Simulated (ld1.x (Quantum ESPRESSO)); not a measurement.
**A PAW potential for nickel, from input to tests**

Task: generate the file, and judge it by its errors in other configurations, its logarithmic derivatives, its ghosts and its cutoff.

The numbers are computed with ld1.x (Quantum ESPRESSO) 7.5 (LDA (PW92), scalar-relativistic, spin-unpolarised reference atom).

## Step 1: Settings

Typed settings, in words:

| Item | Value |
| --- | --- |
| element | nickel (Ni, Z = 28) |
| type | PAW |
| frozen core | [Ne] |
| valence charge | 18 |
| reference configuration | 3s2 3p6 3d8 4s2 4p0 |
| partial waves | 3s (bound): rcut 1.00, rcutus 1.15 bohr; 4s (bound): rcut 1.00, rcutus 1.15 bohr; 3p (bound): rcut 1.10, rcutus 1.50 bohr; 4p (bound, empty): rcut 1.10, rcutus 1.50 bohr; 3d (bound): rcut 0.75, rcutus 0.80 bohr; 3d channel at 2.2 Ry: rcut 0.75, rcutus 0.80 bohr |
| local potential | all-electron potential smoothed inside 0.75 bohr (lloc = -1) |
| core correction | not asked for |
| augmentation charge | PSQ, radius 0.55 bohr |

## Step 2: Generation

Ni.in reads:

```
 &input
   title='Ni', zed=28., rel=1, dft='PW', iswitch=3,
   config='[Ar] 3d8 4s2 4p0',
   nld=3, rlderiv=1.65, eminld=-10.0, emaxld=5.0, deld=0.04
 /
 &inputp
   pseudotype=3, lpaw=.true., tm=.true., lloc=-1, rcloc=0.75,
   nlcc=.false.,
   which_augfun='PSQ', rmatch_augfun=0.55,
   file_pseudopw='Ni.UPF', file_wfcaegen='ae.wfc', file_wfcncgen='nc.wfc', file_beta='beta', file_chi='chi', file_wfcusgen='us.wfc'
 /
6
3S  1  0   2.00   0.00  1.00  1.15  0.0
4S  2  0   2.00   0.00  1.00  1.15  0.0
3P  2  1   6.00   0.00  1.10  1.50  0.0
4P  3  1   0.00   0.00  1.10  1.50  0.0
3D  3  2   8.00   0.00  0.75  0.80  0.0
3D  3  2   0.00   2.20  0.75  0.80  0.0
 &test
   configts(1)='3s2 3p6 3d8 4s2 4p0'
 /
```

The run is started by

```
ld1.x < Ni.in > Ni.out
```

What the program wrote to Ni.out (without the banner and most projector matrices):

```text
     Program LD1 v.7.5
     --------------------------- All-electron run ----------------------------

     Ni
     scalar relativistic calculation

     atomic number is 28.00
     dft =PW   lsd =0 sic =0 latt =0  beta=0.20 tr2=1.0E-14
     Exchange-correlation= PW
                           (   1   4   0   0   0   0   0)
     mesh =1195 r(mesh) =  98.77016 a.u. xmin = -7.00 dx = 0.01250
     1 Ry =  13.60569312 eV, c = 137.03599908

     n l     nl                  e(Ry)          e(Ha)          e(eV)
     1 0     1S 1( 2.00)      -602.3299      -301.1649     -8195.1153
     2 0     2S 1( 2.00)       -72.0161       -36.0081      -979.8293
     2 1     2P 1( 6.00)       -62.0442       -31.0221      -844.1544
     3 0     3S 1( 2.00)        -8.1217        -4.0608      -110.5009
     3 1     3P 1( 6.00)        -5.2375        -2.6187       -71.2598
     3 2     3D 1( 8.00)        -0.6718        -0.3359        -9.1403
     4 0     4S 1( 2.00)        -0.4307        -0.2153        -5.8596
     4 1     4P 1( 0.00)        -0.0983        -0.0492        -1.3374

     final scf error:  6.5E-15 reached in  34 iterations

     Etot =   -3036.119779 Ry,   -1518.059890 Ha,  -41308.514003 eV

     Ekin =    3076.951429 Ry,    1538.475714 Ha,   41864.056897 eV
     Encl =   -7292.255387 Ry,   -3646.127694 Ha,  -99216.188971 eV
     Eh   =    1300.594402 Ry,     650.297201 Ha,   17695.488315 eV
     Exc  =    -121.410223 Ry,     -60.705112 Ha,   -1651.870243 eV

     normalization and overlap integrals

     s(1S/1S) =  1.000000  <r> =   0.0542  <r2> =    0.0039  r(max) =   0.0353
     s(2S/2S) =  1.000000  <r> =   0.2454  <r2> =    0.0711  r(max) =   0.2055
     s(2P/2P) =  1.000000  <r> =   0.2155  <r2> =    0.0570  r(max) =   0.1641
     s(3S/3S) =  1.000000  <r> =   0.7415  <r2> =    0.6357  r(max) =   0.6410
     s(3P/3P) =  1.000000  <r> =   0.7794  <r2> =    0.7184  r(max) =   0.6491
     s(3D/3D) =  1.000000  <r> =   1.0110  <r2> =    1.3883  r(max) =   0.6252
     s(4S/4S) =  1.000000  <r> =   2.7829  <r2> =    9.0566  r(max) =   2.2096
     s(4P/4P) =  1.000000  <r> =   4.2187  <r2> =   21.6092  r(max) =   3.1355

     ------------------------ End of All-electron run ------------------------

     --------------------- Generating PAW atomic setup --------------------

      Generating local potential from pseudized AE potential:
      Matching radius rcloc =   0.7500

      Local pseudo, rcloc= 0.754 Estimated cut-off energy=    43.36 Ry

      Computing core charge for PAW:

       r > 0.35 : true rho core
       r < 0.35 : rho core = a sin(br)/r    a=  64.87  b=   7.53

      Integrated core pseudo-charge :   4.10
      Wfc-us  3S rcutus= 1.153  Estimated cut-off energy=    40.03 Ry
      Wfc-us  4S rcutus= 1.153  Estimated cut-off energy=    80.23 Ry
      Wfc-us  3P rcutus= 1.519  Estimated cut-off energy=    37.44 Ry
      Wfc-us  4P rcutus= 1.519  Estimated cut-off energy=    71.08 Ry
      Wfc-us  3D rcutus= 0.793  Estimated cut-off energy=   178.98 Ry
      Wfc-us  3D rcutus= 0.793  Estimated cut-off energy=   189.04 Ry

     Required augmentation: PSQ   radius:    0.550000

     Q pseudized with Bessel functions
     Expected ecutrho=    1319.7584 due to l1=  2   l2=  2

     Estimated PAW energy = -423.628670 Ryd

     The PAW screened D coefficients
    19.45085     7.33464     0.00000     0.00000     0.00000     0.00000
     7.33464     2.56982     0.00000     0.00000     0.00000     0.00000
     0.00000     0.00000    -2.54423     1.42526     0.00000     0.00000
     0.00000     0.00000     1.42526     0.80643     0.00000     0.00000
     0.00000     0.00000     0.00000     0.00000    -1.79796    -1.38927
     0.00000     0.00000     0.00000     0.00000    -1.38927    -1.05160

     The PAW descreened D coefficients (US)
     4.80872     0.40768     0.00000     0.00000     0.00000     0.00000
     0.40768    -0.36866     0.00000     0.00000     0.00000     0.00000
     0.00000     0.00000     9.47843    -0.97007     0.00000     0.00000
     0.00000     0.00000    -0.97007    -1.75601     0.00000     0.00000
     0.00000     0.00000     0.00000     0.00000     1.61445     1.60555
     0.00000     0.00000     0.00000     0.00000     1.60555     1.56053

     ------------------- End of pseudopotential generation -------------------

     [... the all-electron block is printed once more ...]


     Computing logarithmic derivative in   1.64718
     Computing logarithmic derivative in   1.64718
     Computing the partial wave expansion
     R is outside the sphere for l=    0 j= 0.00
     R is outside the sphere for l=    0 j= 0.00
     R is outside the sphere for l=    1 j= 0.00
     R is outside the sphere for l=    1 j= 0.00
     R is outside the sphere for l=    2 j= 0.00
     R is outside the sphere for l=    2 j= 0.00

     ---------------------- Testing the pseudopotential ----------------------

     Ni
     scalar relativistic calculation

     atomic number is 28.00   valence charge is 18.00
     dft = SLA  PW   NOGX NOGC   lsd =0 sic =0 latt =0  beta=0.20 tr2=1.0E-14
     mesh =1195 r(mesh) =  98.77016 xmin = -7.00 dx = 0.01250

     n l     nl             e AE (Ry)        e PS (Ry)    De AE-PS (Ry)
     1 0     3S   1( 2.00)       -8.12167       -8.12162       -0.00005
     2 1     3P   1( 6.00)       -5.23750       -5.23746       -0.00004
     3 2     3D   1( 8.00)       -0.67180       -0.67176       -0.00004
     2 0     4S   1( 2.00)       -0.43067       -0.43066       -0.00001
     3 1     4P   1( 0.00)       -0.09830       -0.09830       -0.00000

     eps = 1.1E-15  iter =  9

     Etot =   -3036.119779 Ry,   -1518.059890 Ha,  -41308.514003 eV
     Etotps =  -423.628508 Ry,    -211.814254 Ha,   -5763.759482 eV

     Ekin =     381.465415 Ry,     190.732708 Ha,    5190.101376 eV
     Encl =    -980.095364 Ry,    -490.047682 Ha,  -13334.876747 eV
     Ehrt =     296.411837 Ry,     148.205918 Ha,    4032.888487 eV
     Ecxc =    -121.410397 Ry,     -60.705198 Ha,   -1651.872598 eV

     ---------------------- End of pseudopotential test ----------------------
```

It took 1 s on 1 thread of Neoverse-V1, shared host. This counts the later configuration tests of the new file too.

All-electron and pseudo partial waves u(r) = r·R(r), from the program's wave files:

| r (bohr) | 3d AE | 3d PS | 4s AE | 4s PS |
| --- | --- | --- | --- | --- |
| 0.075 | 0.0487 | 0.0086 | 0.0155 | -0.1405 |
| 0.150 | 0.2177 | 0.0637 | 0.1656 | -0.2675 |
| 0.225 | 0.4345 | 0.1898 | 0.1205 | -0.3695 |
| 0.300 | 0.6350 | 0.3782 | -0.0143 | -0.4383 |
| 0.375 | 0.7906 | 0.5914 | -0.1470 | -0.4700 |
| 0.450 | 0.8955 | 0.7815 | -0.2373 | -0.4652 |
| 0.525 | 0.9550 | 0.9119 | -0.2768 | -0.4284 |
| 0.600 | 0.9785 | 0.9721 | -0.2719 | -0.3668 |
| 0.675 | 0.9756 | 0.9775 | -0.2338 | -0.2885 |
| 0.750 | 0.9545 | 0.9548 | -0.1735 | -0.2014 |
| 0.825 | 0.9217 | 0.9217 | -0.1004 | -0.1120 |
| 0.900 | 0.8818 | 0.8818 | -0.0211 | -0.0245 |
| 0.975 | 0.8381 | 0.8381 | 0.0592 | 0.0589 |
| 1.050 | 0.7928 | 0.7928 | 0.1373 | 0.1375 |
| 1.125 | 0.7474 | 0.7474 | 0.2112 | 0.2112 |
| 1.200 | 0.7028 | 0.7028 | 0.2793 | 0.2793 |
| 1.275 | 0.6597 | 0.6597 | 0.3413 | 0.3413 |
| 1.350 | 0.6185 | 0.6185 | 0.3966 | 0.3966 |
| 1.425 | 0.5792 | 0.5792 | 0.4454 | 0.4454 |
| 1.500 | 0.5422 | 0.5422 | 0.4878 | 0.4878 |
| 1.575 | 0.5073 | 0.5073 | 0.5243 | 0.5243 |
| 1.650 | 0.4746 | 0.4746 | 0.5550 | 0.5550 |
| 1.725 | 0.4439 | 0.4439 | 0.5806 | 0.5806 |
| 1.800 | 0.4152 | 0.4152 | 0.6014 | 0.6014 |
| 1.875 | 0.3883 | 0.3883 | 0.6178 | 0.6178 |
| 1.950 | 0.3632 | 0.3632 | 0.6303 | 0.6303 |

## Step 3: Configuration tests

Ni.test.in reads:

```
 &input
   title='Ni', zed=28., rel=1, dft='PW', iswitch=2,
   config='[Ar] 3d8 4s2 4p0'
 /
 &test
   file_pseudo='Ni.UPF', nconf=10,
   configts(1)='3s2 3p6 3d8 4s2 4p0',
   configts(2)='3s2 3p6 3d8 4s1 4p0',
   configts(3)='3s2 3p6 3d8 4s0 4p0',
   configts(4)='3s2 3p6 3d7 4s0 4p0',
   configts(5)='3s2 3p6 3d9 4s0 4p0',
   configts(6)='3s2 3p6 3d8 4s0 4p1',
   configts(7)='3s2 3p5 3d8 4s2 4p0',
   configts(8)='3s2 3p6 3d8 4s1 4p1',
   configts(9)='3s2 3p6 3d8 4s2 4p0', lsdts(9)=1,
   configts(10)='3s2 3p6 3d8 4s1 4p0', lsdts(10)=1
 /
```

The run is started by

```
ld1.x < Ni.test.in > Ni.test.out
```

Ni.test.out, the pseudopotential blocks:

```text
     ---------------------- Testing the pseudopotential ----------------------

     Ni
     scalar relativistic calculation

     atomic number is 28.00   valence charge is 18.00
     dft =SLA  PW   NOGX NOGC   lsd =0 sic =0 latt =0  beta=0.20 tr2=1.0E-14
     mesh =1195 r(mesh) =  98.77016 xmin = -7.00 dx = 0.01250

     n l     nl             e AE (Ry)        e PS (Ry)    De AE-PS (Ry)
     1 0     3S   1( 2.00)       -8.12167       -8.12162       -0.00005
     2 1     3P   1( 6.00)       -5.23750       -5.23746       -0.00004
     3 2     3D   1( 8.00)       -0.67180       -0.67176       -0.00004
     2 0     4S   1( 2.00)       -0.43067       -0.43066       -0.00001
     3 1     4P   1( 0.00)       -0.09830       -0.09830       -0.00000

     eps = 1.1E-15  iter =  9

     Etot =   -3036.119779 Ry,   -1518.059890 Ha,  -41308.514003 eV
     Etotps =  -423.628508 Ry,    -211.814254 Ha,   -5763.759482 eV

     Ekin =     381.465415 Ry,     190.732708 Ha,    5190.101376 eV
     Encl =    -980.095364 Ry,    -490.047682 Ha,  -13334.876747 eV
     Ehrt =     296.411837 Ry,     148.205918 Ha,    4032.888487 eV
     Ecxc =    -121.410397 Ry,     -60.705198 Ha,   -1651.872598 eV

     ---------------------- End of pseudopotential test ----------------------
```

9 tests gave no usable energy difference (3s2 3p6 3d8 4s1 4p0; 3s2 3p6 3d8 4s0 4p0; 3s2 3p6 3d7 4s0 4p0; 3s2 3p6 3d9 4s0 4p0; others); the test run stopped with "negative rho".

## Step 4: Scattering by logarithmic derivatives

Taken from the files of the generation run. The phase is arctan(r·u′/u) with u = r·R, unwrapped, with energies in Ry. A pole is an energy at which the radial function vanishes at the test radius. The pseudo phase is shifted by a multiple of π to meet the all-electron one at the reference energy. Levels narrower than the energy grid can be missing from the poles. Left out: p, where the overlap operator is not positive , so their phases aren't trusted. The last column is the largest difference on the grid between −1 and +1 Ry.

| channel | radius (bohr) | reference (Ry) | poles AE | poles PS | window around the reference with phases within 0.05 rad (Ry) | largest difference near zero (rad) |
| --- | --- | --- | --- | --- | --- | --- |
| s | 1.65 | -0.43 | -7.92 | -7.92 | the whole range | 0.000 |
| d | 1.65 | -0.67 | 0.04 | 0.04 | the whole range | 0.000 |

Phases (rad) along the scan:

| E (Ry) | d AE | d PS | s AE | s PS |
| --- | --- | --- | --- | --- |
| -10.00 | 1.381 | 1.381 | 1.321 | 1.321 |
| -9.52 | 1.376 | 1.376 | 1.296 | 1.296 |
| -9.04 | 1.371 | 1.371 | 1.245 | 1.245 |
| -8.56 | 1.365 | 1.365 | 1.039 | 1.039 |
| -8.08 | 1.359 | 1.359 | -1.415 | -1.415 |
| -7.60 | 1.353 | 1.353 | -1.679 | -1.679 |
| -7.12 | 1.345 | 1.345 | -1.738 | -1.738 |
| -6.64 | 1.337 | 1.337 | -1.768 | -1.768 |
| -6.16 | 1.328 | 1.328 | -1.790 | -1.790 |
| -5.68 | 1.317 | 1.317 | -1.809 | -1.809 |
| -5.20 | 1.305 | 1.305 | -1.828 | -1.828 |
| -4.72 | 1.290 | 1.290 | -1.847 | -1.847 |
| -4.24 | 1.272 | 1.272 | -1.867 | -1.867 |
| -3.76 | 1.250 | 1.250 | -1.890 | -1.890 |
| -3.28 | 1.221 | 1.221 | -1.916 | -1.916 |
| -2.80 | 1.181 | 1.181 | -1.947 | -1.947 |
| -2.32 | 1.118 | 1.117 | -1.985 | -1.985 |
| -1.84 | 1.001 | 1.001 | -2.033 | -2.033 |
| -1.36 | 0.700 | 0.699 | -2.094 | -2.094 |
| -0.88 | -0.420 | -0.420 | -2.176 | -2.176 |
| -0.40 | -1.333 | -1.333 | -2.291 | -2.291 |
| 0.08 | -1.582 | -1.582 | -2.459 | -2.459 |
| 0.56 | -1.695 | -1.695 | -2.707 | -2.707 |
| 1.04 | -1.770 | -1.770 | -3.056 | -3.056 |
| 1.52 | -1.831 | -1.831 | -3.457 | -3.457 |
| 2.00 | -1.891 | -1.891 | -3.805 | -3.805 |
| 2.48 | -1.958 | -1.958 | -4.053 | -4.052 |
| 2.96 | -2.040 | -2.040 | -4.220 | -4.219 |
| 3.44 | -2.149 | -2.149 | -4.334 | -4.334 |
| 3.92 | -2.307 | -2.307 | -4.417 | -4.416 |
| 4.40 | -2.550 | -2.550 | -4.478 | -4.478 |
| 4.88 | -2.920 | -2.920 | -4.526 | -4.526 |

## Step 5: Plane-wave convergence, by spherical Bessel functions

This step uses the generator's waves and projectors in a separate script. Basis: spherical Bessel functions vanishing at 20 bohr, q² up to the cutoff; potential fixed at the reference.

No cutoffs are read. The overlap operator is not positive in p (lowest eigenvalue -1.481), so the test is not defined there. The ghost test is not conclusive.

## Step 6: Outcome

```
                                                quantity                        value
                                                 cutoffs               not determined
                                            bound ghosts               not determined
                                     configuration tests  no usable energy difference
largest phase difference near zero energy, channels read                    0.000 rad
         lowest eigenvalue of the overlap (Bessel basis)                   -1.481 (p)
               density cutoff estimated by the generator                      1320 Ry
```

What this shows: The overlap operator is not positive definite in p, so a plane-wave run would break down once the basis is large enough. The test run broke off, so later configurations gave nothing; no test gave an energy difference. No cutoffs are read. Ghosts could not be judged. Near zero energy the phases of the channels with partial waves that could be evaluated agree within 0.001 rad. All of this concerns the isolated atom, not yet a solid.
